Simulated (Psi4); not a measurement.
# BeH2O2 (SMILES [OH][Be][OH]) at CCSD(T)/6-31+G(d,p) (Cartesian functions)

Aim: the energy change on altering one bond length of BeH2O2 at CCSD(T)/6-31+G** (Cartesian functions), from 2 runs. 

Program for the calculation: Psi4 1.11.

2 further runs of the same task are left out: 2 set aside as unsound or not needed.

## 1. The system as given

The species is BeH2O2 (5 atoms), meant as a singlet with charge 0. As SMILES, `[OH][Be][OH]`. The shape comes from GFN2-xTB, which is rough for such elements, and wasn't checked as a minimum.

Bond lengths: Be1–O2 1.385 Å, Be1–O4 1.384 Å, O2–H3 0.939 Å, O4–H5 0.939 Å. Angles: O2–Be1–O4 179.6°, Be1–O2–H3 178.5°, Be1–O4–H5 178.3°.

## 2. The energy at CCSD(T)/6-31+G(d,p) (Cartesian functions)

The input, run.py:

```python
import psi4

psi4.set_memory(1600000000)
psi4.set_num_threads(1)
psi4.set_output_file('psi4.out', False)

geom = psi4.geometry("""
0 1
Be     0.002550    -0.004700     0.001640
O     -0.177660     0.408560     1.311130
H     -0.310140     0.709990     2.190770
O      0.185700    -0.425820    -1.304360
H      0.299550    -0.688030    -2.199180
""")

options = {'basis': '6-31+G**', 'scf_type': 'pk'}
psi4.set_options(options)

energy_value, wavefunction = psi4.energy("ccsd(t)", return_wfn=True)
print(f'ccsd(t) energy: {energy_value:.10f} Eh')
for k, v in sorted(psi4.core.scalar_variables().items()):
    print(f'{k:45s} {v:18.10f}')
```

Launch:

```sh
$ python run.py
```

psi4.out:

```text
[...]
  Running in c1 symmetry.
[...]
  Nuclear repulsion =   49.921347714579518
[...]
  Multiplicity = 1
[...]
  Nalpha       = 11
  Nbeta        = 11
[...]
    Number of basis functions: 67
[...]
   @RHF iter   1:  -165.44172442274080   -1.12566e+00   1.14325e-02 ADIIS/DIIS
[...]
   @RHF iter  10:  -165.66080356224293   -5.05906e-12   5.36065e-09 DIIS
[...]
    Orbital Energies [Eh]
    ---------------------
    Doubly Occupied:
       1A    -20.542161     2A    -20.542069     3A     -4.652133
       4A     -1.306136     5A     -1.301277     6A     -0.726687
       7A     -0.716182     8A     -0.513507     9A     -0.513495
      10A     -0.481254    11A     -0.481216
[...]
  @RHF Final Energy:  -165.66080356224293
   => Energetics <=
    Nuclear Repulsion Energy =             49.9213477145795181
    One-Electron Energy =                -327.6120705214874533
    Two-Electron Energy =                 112.0299192446650238
    Total Energy =                       -165.6608035622429327
[...]
 Multipole Moments:
 ------------------------------------------------------------------------------------
     Multipole            Electronic (a.u.)      Nuclear  (a.u.)        Total (a.u.)
 ------------------------------------------------------------------------------------
 L = 1.  Multiply by 2.5417464519 to convert [e a0] to [Debye]
 Dipole X            :         -0.0017294           -0.0153682           -0.0170976
 Dipole Y            :          0.0062693            0.0313919            0.0376612
 Dipole Z            :         -0.0037783           -0.0118925           -0.0156708
 Magnitude           :                                                    0.0442297
[...]
      * MP2 total energy                      = -166.089809534965440
[...]
      * CCSD total energy                     = -166.098435271558600
[...]
      * CCSD(T) total energy                  = -166.107323666115917
```

Standard output:

```text
ccsd(t) energy: -166.1073236661 Eh
(T) CORRECTION ENERGY                              -0.0088883946
CC D1 DIAGNOSTIC                                    0.0335671367
CC D2 DIAGNOSTIC                                    0.1228477744
CC NEW D1 DIAGNOSTIC                                0.0335671367
CC T1 DIAGNOSTIC                                    0.0121632524
CCSD CORRELATION ENERGY                            -0.4376317093
CCSD DOUBLES ENERGY                                -0.4376317093
CCSD ITERATIONS                                    13.0000000000
CCSD OPPOSITE-SPIN CORRELATION ENERGY              -0.3386899508
CCSD SAME-SPIN CORRELATION ENERGY                  -0.0989417585
CCSD SINGLES ENERGY                                 0.0000000000
CCSD TOTAL ENERGY                                -166.0984352716
CCSD(T) CORRELATION ENERGY                         -0.4465201039
CCSD(T) TOTAL ENERGY                             -166.1073236661
CURRENT CORRELATION ENERGY                         -0.4465201039
CURRENT ENERGY                                   -166.1073236661
CURRENT REFERENCE ENERGY                         -165.6608035622
DD SOLVATION ENERGY                                 0.0000000000
HF KINETIC ENERGY                                 165.1903221907
HF POTENTIAL ENERGY                              -330.8511257530
HF TOTAL ENERGY                                  -165.6608035622
HF VIRIAL RATIO                                     2.0028481170
MP2 CORRELATION ENERGY                             -0.4290059727
MP2 DOUBLES ENERGY                                 -0.4290059727
MP2 OPPOSITE-SPIN CORRELATION ENERGY               -0.3153784921
MP2 SAME-SPIN CORRELATION ENERGY                   -0.1136274806
MP2 SINGLES ENERGY                                 -0.0000000000
MP2 TOTAL ENERGY                                 -166.0898095350
NUCLEAR REPULSION ENERGY                           49.9213477146
ONE-ELECTRON ENERGY                              -327.6120705215
PCM POLARIZATION ENERGY                             0.0000000000
PE ENERGY                                           0.0000000000
SCF ITERATION ENERGY                             -165.6608035622
SCF ITERATIONS                                     10.0000000000
SCF TOTAL ENERGY                                 -165.6608035622
TWO-ELECTRON ENERGY                               112.0299192447
```

Wall time 9 s (1 thread of INTEL XEON PLATINUM 8581C at 2.30GHz (Emerald Rapids), shared host); peak memory 0.37 GiB.

## 3. The distorted shape at the same level

The input, input.inp:

```
memory 1600 mb

molecule system {
  0 1
  Be     0.055536    -0.125259    -0.350178
  O     -0.124674     0.288001     0.959312
  H     -0.310140     0.709990     2.190770
  O      0.238686    -0.546379    -1.656178
  H      0.352536    -0.808589    -2.550998
  units angstrom
}

set {
  scf_type pk
}

energy("ccsd(t)/6-31+G**")
```

Launch:

```sh
$ psi4 -i input.inp -o input.out -n 1
```

input.out:

```text
[...]
  Running in c1 symmetry.
[...]
  Nuclear repulsion =   48.393421046422304
[...]
  Multiplicity = 1
[...]
  Nalpha       = 11
  Nbeta        = 11
[...]
    Number of basis functions: 67
[...]
   @RHF iter   1:  -165.30964476995925   -1.24023e+00   1.20017e-02 DIIS/ADIIS
[...]
   @RHF iter  12:  -165.57210308887306   -7.16227e-12   2.68682e-09 DIIS
[...]
    Orbital Energies [Eh]
    ---------------------
    Doubly Occupied:
       1A    -20.554824     2A    -20.536949     3A     -4.646697
       4A     -1.298926     5A     -1.237889     6A     -0.716548
       7A     -0.606219     8A     -0.503616     9A     -0.503604
      10A     -0.467663    11A     -0.467634
[...]
  @RHF Final Energy:  -165.57210308887306
   => Energetics <=
    Nuclear Repulsion Energy =             48.3934210464223042
    One-Electron Energy =                -324.8499105192917114
    Two-Electron Energy =                 110.8843863839963433
    Total Energy =                       -165.5721030888730638
[...]
 Multipole Moments:
 ------------------------------------------------------------------------------------
     Multipole            Electronic (a.u.)      Nuclear  (a.u.)        Total (a.u.)
 ------------------------------------------------------------------------------------
 L = 1.  Multiply by 2.5417464519 to convert [e a0] to [Debye]
 Dipole X            :          0.0026292           -0.0638888           -0.0612596
 Dipole Y            :         -0.0035337            0.1417907            0.1382571
 Dipole Z            :         -0.0288058            0.3102757            0.2814699
 Magnitude           :                                                    0.3195201
[...]
      * MP2 total energy                      = -166.017065054302719
[...]
      * CCSD total energy                     = -166.023953980551369
[...]
      * CCSD(T) total energy                  = -166.034440210470564
[...]
```

It took 9.3 s on 1 thread of INTEL XEON PLATINUM 8581C at 2.30GHz (Emerald Rapids), shared host; peak memory 0.37 GiB.

## 4. Summary of results

Level: CCSD(T)/6-31+G** (Cartesian functions).

| quantity | value |
| --- | --- |
| first shape: total energy | -166.10732 Eh |
| first shape: HOMO energy (Hartree–Fock orbitals) | -13.09 eV |
| first shape: LUMO energy (Hartree–Fock orbitals) | 1.05 eV |
| first shape: HOMO–LUMO gap (Hartree–Fock orbitals) | 14.14 eV |
| first shape: correlation energy | -446.5 mEh |
| first shape: (T) correction | -8.89 mEh |
| first shape: T1 diagnostic | 0.012 |
| distorted shape: total energy | -166.03444 Eh |
| distorted shape: HOMO energy (Hartree–Fock orbitals) | -12.72 eV |
| distorted shape: LUMO energy (Hartree–Fock orbitals) | 0.93 eV |
| distorted shape: HOMO–LUMO gap (Hartree–Fock orbitals) | 13.65 eV |
| distorted shape: correlation energy | -462.3 mEh |
| distorted shape: (T) correction | -10.49 mEh |
| distorted shape: T1 diagnostic | 0.014 |
| energy change with the O2–H3 bond stretched from 0.939 to 1.315 Å | 1.983 eV |

In words: With the O2–H3 bond stretched from 0.939 to 1.315 Å the energy rises by 1.98 eV (46 kcal/mol). The first shape isn't relaxed at this level, so the change isn't measured from a minimum. The triples (first shape) make up 2.0 % of the correlation energy. The triples (distorted shape) make up 2.3 % of the correlation energy.
